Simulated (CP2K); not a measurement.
# CH2F3GeO (SMILES FC(F)(F)[O][GeH2]): GFN2-xTB

What is the energy difference between two shapes of CH2F3GeO at GFN2-xTB? 

The calculation is run with CP2K 2026.2.

1 further run of the same task is left out (set aside as unsound or not needed).

### Step 1. The structure to begin with

The species is CH2F3GeO (8 atoms), meant as a doublet with charge 0. As SMILES, `FC(F)(F)[O][GeH2]`. The shape comes from a force field and isn't a relaxed structure. This is one conformer, not always the lowest.

Bond lengths: F1–C2 1.435 Å, C2–F3 1.410 Å, C2–F4 1.329 Å, C2–O5 1.393 Å, O5–Ge6 1.822 Å, Ge6–H7 1.526 Å, Ge6–H8 1.524 Å. Angles: F1–C2–F3 110.4°, F1–C2–F4 105.3°, F1–C2–O5 107.2°, F3–C2–F4 111.1°, F3–C2–O5 111.4°, F4–C2–O5 111.3°, C2–O5–Ge6 109.5°, O5–Ge6–H7 109.8°, O5–Ge6–H8 108.8°, H7–Ge6–H8 112.0°.

### Step 2. Energy and forces at GFN2-xTB

run.inp

```
&force_eval
 method QS
 &dft
  multiplicity 2
  spin_polarized T
  &qs
   method XTB
   eps_default 1.0E-10
   &xtb
    gfn_type TBLITE
    &tblite
     method GFN2
    &end
    check_atomic_charges F
   &end
  &end
  ! no periodic images
  &poisson
   periodic NONE
   poisson_solver ANALYTIC
  &end
  &scf
   scf_guess ATOMIC
   eps_scf 1.0E-07
   max_scf 150
   added_mos 8
   &diagonalization
    algorithm STANDARD
   &end
   &mixing
    method DIRECT_P_MIXING
    alpha 0.4
   &end
   &smear ON
    method FERMI_DIRAC
    electronic_temperature [K] 300
   &end
  &end
  &print
   &moments
    periodic F
    reference COM
    max_moment 1
   &end
   &mo ON
    energies T
    occupation_numbers T
    ndigits 6
    &each
     qs_scf 0
    &end
    add_last NUMERIC
   &end
   &hirshfeld OFF
   &end
  &end
 &end
 ! structure
 &subsys
  &cell
   abc 13.3 13.4 13.2
   periodic NONE
  &end
  &coord
   F      1.836800    -0.980900    -1.243000
   C      0.625000    -0.464000    -0.674000
   F      0.008300     0.437000    -1.565800
   F     -0.143700    -1.526800    -0.461100
   O      0.967100     0.161100     0.523500
   Ge    -0.535900     0.814000     1.320400
   H     -1.193400     1.850700     0.413400
   H     -1.472100    -0.348300     1.630800
  &end
  &topology
   &center_coordinates
   &end
  &end
 &end
 &print
  &forces ON
  &end
 &end
&end

&global
 project run
 run_type ENERGY_FORCE
 print_level MEDIUM
&end
```

Run with:

```bash
OMP_NUM_THREADS=1 cp2k.psmp run.inp > run.out
```

Output:

```text
CP2K| version string:                                       CP2K version 2026.2
[...]
 GLOBAL| Method name                                                        CP2K
[...]
 GLOBAL| Run type                                                   ENERGY_FORCE
[...]
                             - Atoms:                                          8
[...]
                             - Spherical basis functions:                     31
[...]
 Number of electrons:                                                         19
[...]
  *** SCF run converged in    16 steps ***
[...]
  Fermi energy:                                                -0.37888617842175
[...]
 TB_DIPOLE| Moment [Debye]         -2.81004981       1.47248516       2.25370663
 TB_DIPOLE| Derivative [a.u.]       0.00000000       0.00000000       0.00000000
[...]
 ENERGY| Total FORCE_EVAL ( QS ) energy [hartree]            -23.346671527997902
 FORCES| Atomic forces [hartree/bohr]
 FORCES|   Atom     x               y               z               |f|
 FORCES|      1 -5.00111208E-02  2.39215147E-02  1.17018676E-02   5.66593750E-02
 FORCES|      2  5.18135799E-02  2.35343220E-02  3.22285591E-02   6.54002400E-02
 FORCES|      3  2.07192014E-02 -3.79094061E-02  2.71556506E-02   5.10278133E-02
 FORCES|      4  1.59443782E-04  1.47871806E-02 -1.17374887E-02   1.88800099E-02
 FORCES|      5 -2.22076262E-02 -3.00183387E-02 -6.91436269E-02   7.85819347E-02
 FORCES|      6  9.23232509E-03  1.43981554E-02  2.68575132E-02   3.18413053E-02
 FORCES|      7 -3.90066481E-03  9.93682485E-04 -1.14599732E-02   1.21463401E-02
 FORCES|      8 -5.80513830E-03 -9.70711034E-03 -5.60250171E-03   1.26220302E-02
 FORCES| Sum     5.37764278E-17 -7.28583860E-17  3.55618313E-17
 FORCES| Total atomic force                                       9.72876787E-17
[...]
```

Run time: 1.5 s. Hardware: 1 thread of Intel Xeon Platinum 8259CL at 2.50GHz (Skylake/Cascade Lake), shared host; peak memory 0.19 GiB.

### Step 3. The distorted shape at the same level

mol.inp

```
&FORCE_EVAL
  METHOD QUICKSTEP
  &DFT
    MULTIPLICITY 2
    LSD T
    &QS
      METHOD XTB
      EPS_DEFAULT 1.0E-10
      &XTB
        GFN_TYPE TBLITE
        &TBLITE
          METHOD GFN2
        &END TBLITE
        CHECK_ATOMIC_CHARGES F
      &END XTB
    &END QS
    &POISSON
      PERIODIC NONE
      POISSON_SOLVER ANALYTIC
    &END POISSON
    &SCF
      SCF_GUESS ATOMIC
      EPS_SCF 1.0E-07
      MAX_SCF 150
      ADDED_MOS 8
      &DIAGONALIZATION
        ALGORITHM STANDARD
      &END DIAGONALIZATION
      &MIXING
        METHOD DIRECT_P_MIXING
        ALPHA 0.4
      &END MIXING
      &SMEAR ON
        METHOD FERMI_DIRAC
        ELECTRONIC_TEMPERATURE [K] 300
      &END SMEAR
    &END SCF
    &PRINT
      &MOMENTS
        PERIODIC F
        REFERENCE COM
        MAX_MOMENT 1
      &END MOMENTS
      &MO ON
        ENERGIES T
        OCCUPATION_NUMBERS T
        NDIGITS 6
        &EACH
          QS_SCF 0
        &END EACH
        ADD_LAST NUMERIC
      &END MO
      &HIRSHFELD OFF
      &END HIRSHFELD
    &END PRINT
  &END DFT
  &SUBSYS
    &CELL
      ABC 13.3 13.4 13.1
      PERIODIC NONE
    &END CELL
    &COORD
      F      1.899254    -0.916599    -1.163755
      C      0.647133    -0.468951    -0.674167
      F     -0.043074     0.331877    -1.569406
      F     -0.194837    -1.616217    -0.450419
      O      0.998350     0.115402     0.480602
      Ge    -0.483886     0.688596     1.207427
      H     -1.171034     1.749843     0.380302
      H     -1.417537    -0.299356     1.565282
    &END COORD
    &TOPOLOGY
      &CENTER_COORDINATES
      &END CENTER_COORDINATES
    &END TOPOLOGY
  &END SUBSYS
  &PRINT
    &FORCES ON
    &END FORCES
  &END PRINT
&END FORCE_EVAL

&GLOBAL
  PROJECT mol
  RUN_TYPE ENERGY_FORCE
  PRINT_LEVEL MEDIUM
&END GLOBAL
```

Run with:

```bash
OMP_NUM_THREADS=1 cp2k.psmp mol.inp > mol.out
```

Output:

```text
CP2K| version string:                                       CP2K version 2026.2
[...]
 GLOBAL| Method name                                                        CP2K
[...]
 GLOBAL| Run type                                                   ENERGY_FORCE
[...]
                             - Atoms:                                          8
[...]
                             - Spherical basis functions:                     31
[...]
 Number of electrons:                                                         19
[...]
  *** SCF run converged in    15 steps ***
[...]
  Fermi energy:                                                -0.36666197160010
[...]
 TB_DIPOLE| Moment [Debye]         -2.41050963       1.59911945       2.04945654
 TB_DIPOLE| Derivative [a.u.]       0.00000000       0.00000000       0.00000000
[...]
 ENERGY| Total FORCE_EVAL ( QS ) energy [hartree]            -23.330686516774428
 FORCES| Atomic forces [hartree/bohr]
 FORCES|   Atom     x               y               z               |f|
 FORCES|      1 -5.40689438E-02  7.77305405E-03 -6.22789498E-03   5.49787025E-02
 FORCES|      2  3.63990052E-02 -1.15302015E-02  2.58598669E-02   4.61147031E-02
 FORCES|      3  2.63014978E-02 -3.04501262E-02  2.48271913E-02   4.72796827E-02
 FORCES|      4  3.00155438E-02  4.08859115E-02 -1.48231972E-02   5.28423864E-02
 FORCES|      5 -1.94222558E-02 -2.55768590E-02 -5.79009093E-02   6.62111398E-02
 FORCES|      6  1.41108613E-02  6.01441493E-02  3.92154989E-02   7.31730172E-02
 FORCES|      7 -2.64388269E-03  1.08366705E-03 -1.30765732E-02   1.33851118E-02
 FORCES|      8 -3.06918259E-02 -4.23295952E-02  2.12601763E-03   5.23287947E-02
 FORCES| Sum     3.46944695E-18 -1.45716772E-16  5.37764278E-17
 FORCES| Total atomic force                                       1.55361896E-16
[...]
```

Run time: 1.8 s. Hardware: 1 thread of Intel Xeon Platinum 8259CL at 2.50GHz (Skylake/Cascade Lake), shared host; peak memory 0.19 GiB.

### Step 4. Summary of results

At GFN2-xTB:

| quantity | value |
| --- | --- |
| first shape: total energy | -23.34667 Eh |
| first shape: dipole moment (from atomic charges alone) | 3.89 D |
| first shape: HOMO energy (highest over α and β) | -10.56 eV |
| first shape: LUMO energy (lowest over α and β) | -10.06 eV |
| first shape: largest force on an atom | 4.041 eV/Å |
| distorted shape: total energy | -23.33069 Eh |
| distorted shape: dipole moment (from atomic charges alone) | 3.55 D |
| distorted shape: HOMO energy (highest over α and β) | -10.23 eV |
| distorted shape: LUMO energy (lowest over α and β) | -9.72 eV |
| distorted shape: largest force on an atom | 3.763 eV/Å |
| energy change with the atoms displaced | 0.435 eV |

With the atoms displaced the energy rises by 0.43 eV (42.0 kJ/mol). The first shape isn't relaxed at this level, so the change isn't measured from a minimum. The largest force (first shape) is 4.04 eV/Å: the shape isn't a stationary point for this species at this level. The dipole (first shape) comes from point charges on the atoms alone, without atomic dipoles, so it is partial. The dipole (distorted shape) comes from point charges on the atoms alone, without atomic dipoles, so it is partial.
